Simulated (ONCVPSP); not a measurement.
# An ONCV potential for germanium, from input to tests

Task: generate the file, and judge it by its errors in other configurations, its logarithmic derivatives, its ghosts and its cutoff.

The numbers are computed with ONCVPSP 4.0.1 (LDA (Perdew-Zunger), non-relativistic, spin-unpolarised reference atom).

**1. Starting point**

Typed settings, in words:

* element: germanium (Ge, Z = 32)
* type: optimised norm-conserving Vanderbilt (ONCV)
* frozen core: [Ar]
* valence charge: 14
* reference configuration: 3d10 4s1 4p3
* partial waves: 4s: rc 1.95 bohr, ncon 3, nbas 7, qcut 4.1 1/bohr, 2 projectors, debl 1.5 Ha; 4p: rc 1.90 bohr, ncon 4, nbas 7, qcut 4.3 1/bohr, 2 projectors, debl 0.4 Ha; 3d: rc 0.60 bohr, ncon 4, nbas 7, qcut 14.6 1/bohr, 1 projector
* local potential: polynomial inside 0.50 bohr (lpopt 5, dvloc0 0 Ha)
* core correction: Teter function, fcfact 1.5, rcfact 1.2

An earlier all-electron run gives the scale for the radii.

All-electron outer shells of the reference configuration (LDA (Perdew-Zunger), non-relativistic, ld1.x):

| shell | level (eV) | outermost node (bohr) | outermost maximum (bohr) |
| --- | --- | --- | --- |
| 3s | -163.89 | 0.26 | 0.55 |
| 3p | -115.81 | 0.23 | 0.55 |
| 3d | -32.03 | – | 0.50 |
| 4s | -12.51 | 0.78 | 1.75 |
| 4p | -4.73 | 0.83 | 2.16 |

**2. Generating the potential**

Input file Ge.dat:

```
# ATOM AND REFERENCE CONFIGURATION
# atsym  z   nc   nv     iexc    psfile
  Ge 32.00    5    3        3      upf
#
#   n    l    f
    1    0    2.00
    2    0    2.00
    2    1    6.00
    3    0    2.00
    3    1    6.00
    3    2   10.00
    4    0    1.00
    4    1    3.00
#
# PSEUDOPOTENTIAL AND OPTIMIZATION
# lmax
    2
#
#   l,   rc,      ep,       ncon, nbas, qcut
    0    1.95    0.00    3    7    4.10
    1    1.90    0.00    4    7    4.30
    2    0.60    0.00    4    7   14.60
#
# LOCAL POTENTIAL
# lloc, lpopt,  rc(5),   dvloc0
    4    5    0.50    0.00
#
# VANDERBILT-KLEINMAN-BYLANDER PROJECTORs
# l, nproj, debl
    0    2    1.50
    1    2    0.40
    2    1    2.40
#
# MODEL CORE CHARGE
# icmod, fcfact, rcfact
    3    1.50    1.20
#
# LOG DERIVATIVE ANALYSIS
# epsh1, epsh2, depsh
   -3.00    5.00    0.02
#
# OUTPUT GRID
# rlmax, drl
    6.00    0.01
#
# TEST CONFIGURATIONS
# ncnf
    4
# nvcnf
#   n    l    f
    3
    3    2   10.00
    4    0    2.00
    4    1    2.00
#
    3
    3    2   10.00
    4    0    2.00
    4    1    1.00
#
    3
    3    2   10.00
    4    0    2.00
    4    1    0.00
#
    3
    3    2   10.00
    4    0    2.00
    4    1    1.50
#
```

Command:

```bash
$ oncvpspnr.x < Ge.dat > Ge.out
```

The output, Ge.out (without the consistency checks and plot data):

```text
ONCVPSP  (Optimized Norm-Conservinng Vanderbilt PSeudopotential)
scalar-relativistic version 4.0.1

#   n    l    f        energy (Ha)
    1    0    2.00    -3.9635526E+02
    2    0    2.00    -4.9115453E+01
    2    1    6.00    -4.3780333E+01
    3    0    2.00    -6.0228163E+00
    3    1    6.00    -4.2559489E+00
    3    2   10.00    -1.1769320E+00
    4    0    1.00    -4.5990580E-01
    4    1    3.00    -1.7392006E-01

Reference configufation results
  iterations    23
  all-electron total energy (Ha)   -2.07350867D+03

Begin loop to  construct optimized pseudo wave functions
and semi-local pseudopoentials for all angular momenta

   Wellstate for l =  0  n =  5
     eigenvalue =   1.0401
     asymptotic potential =   1.5401
     half-point radius =  3.0778

Calculating optimized projector #   1

 for l=   0

    Fraction of norm inside rc  0.477496
    Optimizing pswf for qcut=   4.09 a_B^-1,  ecut=   8.38 Ha
    Residual kinetic energy error=  2.23D-04 Ha

    Energy error per electron        Cutoff
         Ha          eV             Ha
         0.01000     0.27211        4.83
         0.00100     0.02721        7.03
         0.00010     0.00272       13.60
         0.00001     0.00027       40.29

Calculating optimized projector #   2

 for l=   0

    Fraction of norm inside rc  0.221701
    Optimizing pswf for qcut=   4.09 a_B^-1,  ecut=   8.38 Ha
    Residual kinetic energy error=  4.71D-04 Ha

    Energy error per electron        Cutoff
         Ha          eV             Ha
         0.01000     0.27211        6.37
         0.00100     0.02721        7.89
         0.00010     0.00272       12.91
         0.00001     0.00027       36.90

   Wellstate for l =  1  n =  5
     eigenvalue =   0.2261
     asymptotic potential =   0.7261
     half-point radius =  7.7708

Calculating optimized projector #   1

 for l=   1

    Fraction of norm inside rc  0.235872
    Optimizing pswf for qcut=   4.30 a_B^-1,  ecut=   9.25 Ha
    Residual kinetic energy error=  2.32D-04 Ha

    Energy error per electron        Cutoff
         Ha          eV             Ha
         0.01000     0.27211        1.99
         0.00100     0.02721        6.99
         0.00010     0.00272       12.77
         0.00001     0.00027       34.22

Calculating optimized projector #   2

 for l=   1

    Fraction of norm inside rc  0.110043
    Optimizing pswf for qcut=   4.30 a_B^-1,  ecut=   9.25 Ha
    Residual kinetic energy error=  1.75D-04 Ha

    Energy error per electron        Cutoff
         Ha          eV             Ha
         0.01000     0.27211        1.95
         0.00100     0.02721        6.35
         0.00010     0.00272       12.73
         0.00001     0.00027       49.65

Calculating optimized projector #   1

 for l=   2

    Fraction of norm inside rc  0.442337
    Optimizing pswf for qcut=  14.62 a_B^-1,  ecut= 106.92 Ha
    Residual kinetic energy error=  1.45D-01 Ha

    Energy error per electron        Cutoff
         Ha          eV             Ha
         0.01000     0.27211      403.11
         0.00100     0.02721      487.70
         0.00010     0.00272      654.93

Construct Vanderbilt / Kleinmman-Bylander projectors

B matrix Hermiticity error, ll=   0
   1   2   -2.7175E-08

  Orthonormal projector coefficients  1.3915E+01  7.2110E-01

B matrix Hermiticity error, ll=   1
   1   2    3.4641E-09

  Orthonormal projector coefficients  9.2400E+00  1.4779E+00

Model core correction analysis
  based on d2Exc/dn_idn_j

d2excae - all-electron derivatives

   -3.276630D-02   -6.239642D-03   -3.253463D-03
   -6.239391D-03   -2.977516D-02   -2.381733D-02
   -3.253332D-03   -2.381766D-02   -2.419716D-02

d2excps - pseudofunction derivatives with no core correction

   -5.543360D-02   -7.359568D-03   -3.458994D-03
   -7.359125D-03   -3.053723D-02   -2.439500D-02
   -3.458765D-03   -2.439546D-02   -2.458874D-02

rms 2nd derivative error    7.585078E-03

rmatch, rhocmatch    0.7506   17.8977

Teter function model core charge with specified parameters

d2excps - pseudofunction derivatives with core correction

   -5.027829D-02   -7.188918D-03   -3.404235D-03
   -7.188460D-03   -3.051029D-02   -2.438455D-02
   -3.404015D-03   -2.438501D-02   -2.458457D-02

rms 2nd derivative error    5.867530E-03

Pseudoatom total energy  -93.646989

Diagnostic tests using Vanderbilt-Kleinman-Bylander pseudopotentials
  1 or more projectors used as specified by nproj input data

   l    rcore       rmatch      e in        delta e   norm test  slope test

   0   1.9546014   2.0139473  -0.4599058   0.0000300   1.0000118   1.0002168
   0   1.9546014   2.0139473   1.0400942   0.0000064   1.0000260   1.0000260

   1   1.9083862   1.9663290  -0.1739201   0.0000000   1.0000000   0.9999999
   1   1.9083862   1.9663290   0.2260799   0.0000000   1.0000000   1.0000000

   2   0.6015282   0.6197919  -1.1769320  -0.0000002   1.0000000   0.9999997

 Testing for bound ghosts
   n   l    E NL Schr. Eq   E Basis Diag.   E Cutoff

       0                      -22.729857     48.98  WARNING - GHOST(-)
   1   0       -0.459876       -0.458187     48.98

       1                       -5.036945     60.51  WARNING - GHOST(-)
   2   1       -0.173920       -0.158601     60.51

   3   2       -1.176932       -1.081354    506.41

 Testing for highly-localized positive-energy ghosts
       l    <radius>/rc     E Basis Diag.   E Cutoff

       0        0.741272        4.761212     48.98  WARNING - GHOST(+)

Test configuration 0

   n   l     f        eae           eps        diff
   1   0  2.0000 -396.35525962
   2   0  2.0000  -49.11545343
   2   1  6.0000  -43.78033279
   3   0  2.0000   -6.02281635
   3   1  6.0000   -4.25594890
   3   2 10.0000   -1.17693197   -1.17693219   -2.27D-07
   4   0  1.0000   -0.45990580   -0.45987576    3.00D-05
   4   1  3.0000   -0.17392006   -0.17392006    0.00D+00

    Total energies and differences
      AE_ref= -2.07350867D+03  AE_tst= -2.07350867D+03  dif=  0.00D+00
      PS_ref= -9.36469890D+01  PS_tst= -9.36469890D+01  dif=  7.22D-11
      PSP excitation error= -7.22D-11

Test configuration 1

   n   l     f        eae           eps        diff
   1   0  2.0000 -396.29309645
   2   0  2.0000  -49.05527500
   2   1  6.0000  -43.72023497
   3   0  2.0000   -5.96103709
   3   1  6.0000   -4.19439095
   3   2 10.0000   -1.11688812   -1.11565103    1.24D-03
   4   0  2.0000   -0.42662732   -0.42638290    2.44D-04
   4   1  2.0000   -0.15010864   -0.15014580   -3.72D-05

    Total energies and differences
      AE_ref= -2.07350867D+03  AE_tst= -2.07379002D+03  dif= -2.81D-01
      PS_ref= -9.36469890D+01  PS_tst= -9.39281762D+01  dif= -2.81D-01
      PSP excitation error= -1.61D-04

Test configuration 2

   n   l     f        eae           eps        diff
   1   0  2.0000 -396.62939678
   2   0  2.0000  -49.38863982
   2   1  6.0000  -44.05401673
   3   0  2.0000   -6.29413843
   3   1  6.0000   -4.52746974
   3   2 10.0000   -1.44910354   -1.44554924    3.55D-03
   4   0  2.0000   -0.72592487   -0.72556818    3.57D-04
   4   1  1.0000   -0.42236049   -0.42234560    1.49D-05

    Total energies and differences
      AE_ref= -2.07350867D+03  AE_tst= -2.07350835D+03  dif=  3.27D-04
      PS_ref= -9.36469890D+01  PS_tst= -9.36464807D+01  dif=  5.08D-04
      PSP excitation error= -1.82D-04

Test configuration 3

   n   l     f        eae           eps        diff
   1   0  2.0000 -397.03944565
   2   0  2.0000  -49.79223371
   2   1  6.0000  -44.45848737
   3   0  2.0000   -6.69672312
   3   1  6.0000   -4.92993938
   3   2 10.0000   -1.84961765   -1.84156359    8.05D-03
   4   0  2.0000   -1.07171017   -1.07106426    6.46D-04

    Total energies and differences
      AE_ref= -2.07350867D+03  AE_tst= -2.07293055D+03  dif=  5.78D-01
      PS_ref= -9.36469890D+01  PS_tst= -9.30688057D+01  dif=  5.78D-01
      PSP excitation error= -6.60D-05

Test configuration 4

   n   l     f        eae           eps        diff
   1   0  2.0000 -396.45071903
   2   0  2.0000  -49.21182398
   2   1  6.0000  -43.87694053
   3   0  2.0000   -6.11752358
   3   1  6.0000   -4.35087481
   3   2 10.0000   -1.27306172   -1.27091733    2.14D-03
   4   0  2.0000   -0.56910597   -0.56882054    2.85D-04
   4   1  1.5000   -0.27940660   -0.27943290   -2.63D-05

    Total energies and differences
      AE_ref= -2.07350867D+03  AE_tst= -2.07368328D+03  dif= -1.75D-01
      PS_ref= -9.36469890D+01  PS_tst= -9.38214202D+01  dif= -1.74D-01
      PSP excitation error= -1.77D-04
```

The banner says scalar-relativistic, but this is the non-relativistic program.

It took 1.9 s on 1 thread, shared host.

All-electron and pseudo partial waves u(r) = r·R(r), from the program's wave files:

```tsv
r (bohr)	4s AE	4s PS	4p AE	4p PS
0.098	0.1455	0.0183	0.1552	0.0025
0.195	0.1578	0.0386	0.0610	0.0099
0.292	-0.1054	0.0632	-0.1197	0.0226
0.390	-0.3043	0.0940	-0.2357	0.0413
0.488	-0.3546	0.1323	-0.2619	0.0658
0.585	-0.2896	0.1781	-0.2221	0.0957
0.682	-0.1603	0.2315	-0.1441	0.1305
0.780	-0.0033	0.2918	-0.0472	0.1702
0.878	0.1549	0.3565	0.0542	0.2137
0.975	0.2990	0.4224	0.1514	0.2600
1.072	0.4239	0.4876	0.2410	0.3089
1.170	0.5283	0.5504	0.3218	0.3599
1.268	0.6107	0.6079	0.3921	0.4107
1.365	0.6723	0.6578	0.4512	0.4590
1.463	0.7164	0.6995	0.5010	0.5035
1.560	0.7444	0.7309	0.5411	0.5416
1.658	0.7595	0.7515	0.5732	0.5733
1.755	0.7634	0.7602	0.5976	0.5976
1.852	0.7582	0.7577	0.6153	0.6153
1.950	0.7457	0.7457	0.6273	0.6273
2.047	0.7275	0.7275	0.6342	0.6342
2.145	0.7048	0.7048	0.6366	0.6366
2.242	0.6789	0.6789	0.6353	0.6353
2.340	0.6505	0.6505	0.6307	0.6307
2.438	0.6205	0.6205	0.6233	0.6233
2.535	0.5899	0.5899	0.6138	0.6138
```

Densities times 4π (e/bohr³); a dash where the program caps the true core:

```tsv
r (bohr)	pseudo valence	true core	model core
0.098	4.449	–	25.86
0.292	82.43	188.6	19.19
0.488	59.31	61.67	10.31
0.682	24.37	26.33	3.887
0.878	10.1	8.24	0.9162
1.072	4.474	2.347	0.1102
1.268	2.221	0.6368	0.002262
1.463	1.304	0.1724	0.000519
1.658	0.8803	0.04676	0.0001587
1.852	0.6406	0.01283	7.267e-06
2.047	0.479	0.003536	1.92e-05
2.242	0.3625	0.000982	1.36e-08
2.438	0.2748	0.0002733	2.7e-06
```

**3. The configuration tests of the same run**

Excitation and ionisation energies from 3d10 4s1 4p3, with the error of the potential.

```tsv
valence configuration	charge	ΔE all-electron (eV)	error AE − PS (meV)
3d10 4s2 4p2	0	-7.656	-4.4
3d10 4s2 4p1	+1	0.009	-5.0
3d10 4s2 4p0	+2	15.731	-1.8
3d10 4s2 4p1.5	+0.5	-4.751	-4.8
```

**4. Does it scatter like the atom?**

Taken from the files of the generation run. The phase is arctan(r·R′/R) of the radial function R, unwrapped, with energies in Ha. A pole is an energy at which the radial function vanishes at the test radius. The pseudo phase is shifted by a multiple of π to meet the all-electron one at the reference energy. Levels narrower than the energy grid can be missing from the poles. The last column is the largest difference on the grid between −0.5 and +0.5 Ha.

| channel | radius (bohr) | reference (Ha) | poles AE | poles PS | window around the reference with phases within 0.05 rad (Ha) | largest difference near zero (rad) |
| --- | --- | --- | --- | --- | --- | --- |
| s | 1.98 | -0.46 | 1.08 | 1.08, 4.68 | below 3.1 | 0.000 |
| p | 1.93 | -0.17 | 1.98 | 1.96 | below 3.4 | 0.000 |
| d | 0.61 | -1.18 | none | none | the whole range | 0.001 |

Phases (rad) along the scan:

```tsv
E (Ha)	d AE	d PS	s AE	s PS
-2.98	-0.583	-0.582	1.240	1.239
-2.54	-0.683	-0.682	1.182	1.181
-2.10	-0.773	-0.773	1.086	1.085
-1.66	-0.855	-0.855	0.904	0.903
-1.22	-0.928	-0.928	0.466	0.465
-0.78	-0.994	-0.994	-0.460	-0.460
-0.34	-1.052	-1.052	-1.091	-1.091
0.10	-1.104	-1.104	-1.344	-1.344
0.54	-1.151	-1.151	-1.472	-1.472
0.98	-1.194	-1.192	-1.555	-1.555
1.42	-1.232	-1.230	-1.620	-1.620
1.86	-1.266	-1.264	-1.683	-1.683
2.30	-1.298	-1.295	-1.754	-1.757
2.74	-1.327	-1.324	-1.856	-1.868
3.18	-1.353	-1.350	-2.042	-2.106
3.62	-1.378	-1.374	-2.517	-2.998
4.06	-1.401	-1.396	-3.575	-4.232
4.50	-1.422	-1.416	-4.176	-4.603
4.94	-1.442	-1.435	-4.393	-4.922
```

**5. Convergence and ghost test**

From the same output: the cutoffs (Ha) at which the residual kinetic energy of the hardest occupied pseudo-wave falls to 1 and 0.1 mHa per electron are 488 Ha and 655 Ha.

The program's own ghost test: GHOST(-) flagged for s at -618.5 eV, p at -137.1 eV; GHOST(+) flagged for s at 129.6 eV.

Cutoff (Ha) at which the first wave of each channel reaches a given error (Ha per electron):

```tsv
error	s	p	d
1.0e-02	4.8	2.0	403.1
3.2e-03	6.0	3.7	452.4
1.0e-03	7.0	7.0	487.7
3.2e-04	8.0	8.9	522.4
1.0e-04	13.6	12.8	654.9
3.2e-05	32.8	27.8	805.8
```

**6. Summary of results**

```
                                                quantity                             value
  cutoffs for 1 and 0.1 mHa per electron, occupied waves                 488 Ha and 655 Ha
                                            bound ghosts  s at -618.51 eV, p at -137.06 eV
                                          GHOST(+) flags                       s at 130 eV
                            largest test error (AE − PS)        -5.0 meV, for 3d10 4s2 4p1
largest phase difference near zero energy, channels read                         0.001 rad
 rms error of d²Exc/dn², without and with the model core                 7.59 and 5.87 mHa
```

**Reading.** A bound ghost (s, p) makes it unfit for use: electrons can fall into a state that the atom doesn't have. The worst unpolarised test, 3d10 4s2 4p1, is off by 5.0 meV on 0.0 eV; by total energies transferability rates as very good. Atomic tests can pass in spite of a ghost, since they solve only for the levels asked. It counts as very hard, with 488 Ha needed at the looser tolerance. At the looser tolerance the 3d wave is the slowest; 4s needs 7 Ha. Near zero energy the phases of the channels with partial waves agree within 0.001 rad. The program also flags highly localised states, GHOST(+) (s).
